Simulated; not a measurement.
# Na2PtCl6 (element-swapped structure): how the settings move a single-point run

Question: which choices in the input matter for Na2PtCl6 (element-swapped structure)?

Program: an electronic-structure code. Level of theory: reference: DFT r2SCAN, plane waves, PAW, scalar-relativistic, no spin polarisation. These are calculated values, not measurements.

1 further run of the same task is left out (it didn't finish).

## (1) The system as given

Symmetry: Fm-3m, No. 225, cubic system. The conventional cell has a = 9.272 Å, b = 9.272 Å, c = 9.272 Å, α = 90.00°, β = 90.00°, γ = 90.00°. Around Cl (site symmetry 4mm) lie 1 Pt at 2.22 Å. Na (site symmetry -43m) has 12 Cl at 3.28 Å as nearest neighbours. Around Pt (site symmetry m-3m) lie 6 Cl at 2.22 Å.

As a file:

```xyz
9
Lattice="0.0000 4.6361 4.6361 4.6361 0.0000 4.6361 4.6361 4.6361 0.0000" Properties=species:S:1:pos:R:3 pbc="T T T"
Cl    2.2219    4.6361    4.6361
Cl    4.6361    2.2219    4.6361
Cl    7.0503    4.6361    4.6361
Cl    4.6361    7.0503    4.6361
Cl    4.6361    4.6361    2.2219
Cl    4.6361    4.6361    7.0503
Na    2.3181    2.3181    2.3181
Na    6.9542    6.9542    6.9542
Pt    0.0000    0.0000    0.0000
```

## (2) Reference

The input, input.yaml:

```yaml
crystal:
  lattice:
    - [0.0, 4.636122, 4.636122]
    - [4.636122, 0.0, 4.636122]
    - [4.636122, 4.636122, 0.0]
  atoms:
    - { symbol: Cl, position: [0.76037, 0.23963, 0.23963] }
    - { symbol: Cl, position: [0.23963, 0.76037, 0.23963] }
    - { symbol: Cl, position: [0.23963, 0.76037, 0.76037] }
    - { symbol: Cl, position: [0.76037, 0.23963, 0.76037] }
    - { symbol: Cl, position: [0.23963, 0.23963, 0.76037] }
    - { symbol: Cl, position: [0.76037, 0.76037, 0.23963] }
    - { symbol: Na, position: [0.25, 0.25, 0.25] }
    - { symbol: Na, position: [0.75, 0.75, 0.75] }
    - { symbol: Pt, position: [0.0, 0.0, 0.0] }
  symmetry: { tolerance: 0.0003 }
kpoints:
  mp_grid: { grid: [4, 4, 4], shift: [0, 0, 0] }
magnetization:
  spin_polarized: false
scf:
  occupations: { method: fermi_dirac, width: 0.0472 }
hamiltonian:
  pseudopotentials: { kind: paw }
  xc: r2scan
basis:
  ecutwfc: 500
output:
  forces: true
  stress: true
  eigenvalues: true
  write_density: true
  write_potential: true
  elf: true
  volumetric_format: npy
```

Run with:

```sh
$ dft run input.yaml --threads 1 --pin off --max-ram 2560MiB --backend cpu --events-out ev --progress --plain --runs-dir out
```

## (3) Variant: occupations.method methfessel_paxton, occupations.width 0.15, eigensolver.kind davidson, basis.precision f64

input.yaml, as its differences from that of step 2:

```diff
@@ -21,3 +21,4 @@
 scf:
-  occupations: { method: fermi_dirac, width: 0.0472 }
+  occupations: { method: methfessel_paxton, width: 0.15 }
+  eigensolver: { kind: davidson }
 hamiltonian:
@@ -27,2 +28,3 @@
   ecutwfc: 500
+  precision: f64
 output:
```

## (4) Changing settings: starting moments, spin_polarized true, pseudopotentials.kind nc, pseudopotentials.accuracy standard, ecutwfc 200 eV

The input, input.yaml:

```yaml
crystal:
  lattice:
    - [0.0, 4.636122, 4.636122]
    - [4.636122, 0.0, 4.636122]
    - [4.636122, 4.636122, 0.0]
  atoms:
    - { symbol: Cl, position: [0.76037, 0.23963, 0.23963], spin: 2.0 }
    - { symbol: Cl, position: [0.23963, 0.76037, 0.23963], spin: 3.0 }
    - { symbol: Cl, position: [0.23963, 0.76037, 0.76037], spin: 3.0 }
    - { symbol: Cl, position: [0.76037, 0.23963, 0.76037], spin: 1.0 }
    - { symbol: Cl, position: [0.23963, 0.23963, 0.76037], spin: 3.0 }
    - { symbol: Cl, position: [0.76037, 0.76037, 0.23963], spin: 3.0 }
    - { symbol: Na, position: [0.25, 0.25, 0.25], spin: 1.0 }
    - { symbol: Na, position: [0.75, 0.75, 0.75], spin: 2.0 }
    - { symbol: Pt, position: [0.0, 0.0, 0.0], spin: 3.0 }
  symmetry: { tolerance: 0.0003 }
kpoints:
  mp_grid: { grid: [4, 4, 4], shift: [0, 0, 0] }
magnetization:
  spin_polarized: true
scf:
  occupations: { method: fermi_dirac, width: 0.0472 }
hamiltonian:
  pseudopotentials: { kind: nc, accuracy: standard }
  xc: r2scan
basis:
  ecutwfc: "200 eV"
output:
  forces: true
  stress: true
  eigenvalues: true
```

## (5) Changed: ecutwfc 36.7 Ry

input.yaml, as its differences from that of step 2:

```diff
@@ -26,3 +26,3 @@
 basis:
-  ecutwfc: 500
+  ecutwfc: "36.7 Ry"
 output:
@@ -31,5 +31 @@
   eigenvalues: true
-  write_density: true
-  write_potential: true
-  elf: true
-  volumetric_format: npy
```

**Question.** What will these runs give? Wanted: for each run, ending; energy change; pressure; gap; force.

As calculated:

```csv
run,ending,energy change,pressure (GPa),gap (eV),force (eV/Å),cycles,time
reference,converged,0,7.9,2.30,1.80,7,12 s
"1: occupations.method methfessel_paxton, occupations.width 0.15, eigensolver.kind davidson, basis.precision f64",converged,0.0 meV/atom (σ→0),7.9,2.30,1.80,7,14 s
"2: starting moments, spin_polarized true, pseudopotentials.kind nc, pseudopotentials.accuracy standard, ecutwfc 200 eV",converged,not comparable,4.7,2.30,1.54,17,72 s
3: ecutwfc 36.7 Ry,converged,0.0 meV/atom,7.9,2.30,1.80,7,9.9 s
```

Times don't compare one to one where runs were asked for different outputs or read a saved state (see the inputs); cycles may leave out searches for a lower state.

Residual by cycle in the longest SCF loop of each run; runs are numbered as in the table. The quantity is the density residual dr2, in eV.

```csv
cycle,reference,run 1,run 2,run 3
1,0.0433,0.0451,177,0.0433
2,0.00806,0.00847,75.3,0.00808
4,1.6e-4,1.1e-4,0.346,1.6e-4
5,4.8e-6,4.1e-6,0.053,4.7e-6
7,2.8e-8,1.5e-8,0.00155,2.9e-8
8,-,-,8.2e-4,-
10,-,-,1.4e-5,-
11,-,-,6.5e-6,-
13,-,-,7.6e-8,-
14,-,-,1.9e-8,-
16,-,-,1.7e-10,-
17,-,-,1.2e-11,-
```

**Reading.** Of the converged runs whose energies compare with the reference's, none moves it noticeably. Runs 2 and 3 ran under the cutoff that the potentials recommend, as the log warns, so basis error is mixed into their values. The gap of the reference lacks spin-orbit coupling, though the cell holds Pt.

The reference has limits of its own: spin-orbit coupling, which can shrink the gap with elements this heavy, is left out; the cell is far from equilibrium (8 GPa, forces up to 1.8 eV/Å), so its values aren't those of the relaxed material; the structure is made up and not relaxed.

These are semilocal Kohn-Sham gaps, which aren't the measured quantity. Such gaps usually fall short of the measured ones.

Run times: 4 of the runs behind this (inputs of 9 atoms) took 9.9 to 72 s of wall time each, on one thread of Intel Xeon Platinum 8375C (Ice Lake). The hosts were shared, and the program was a development build.
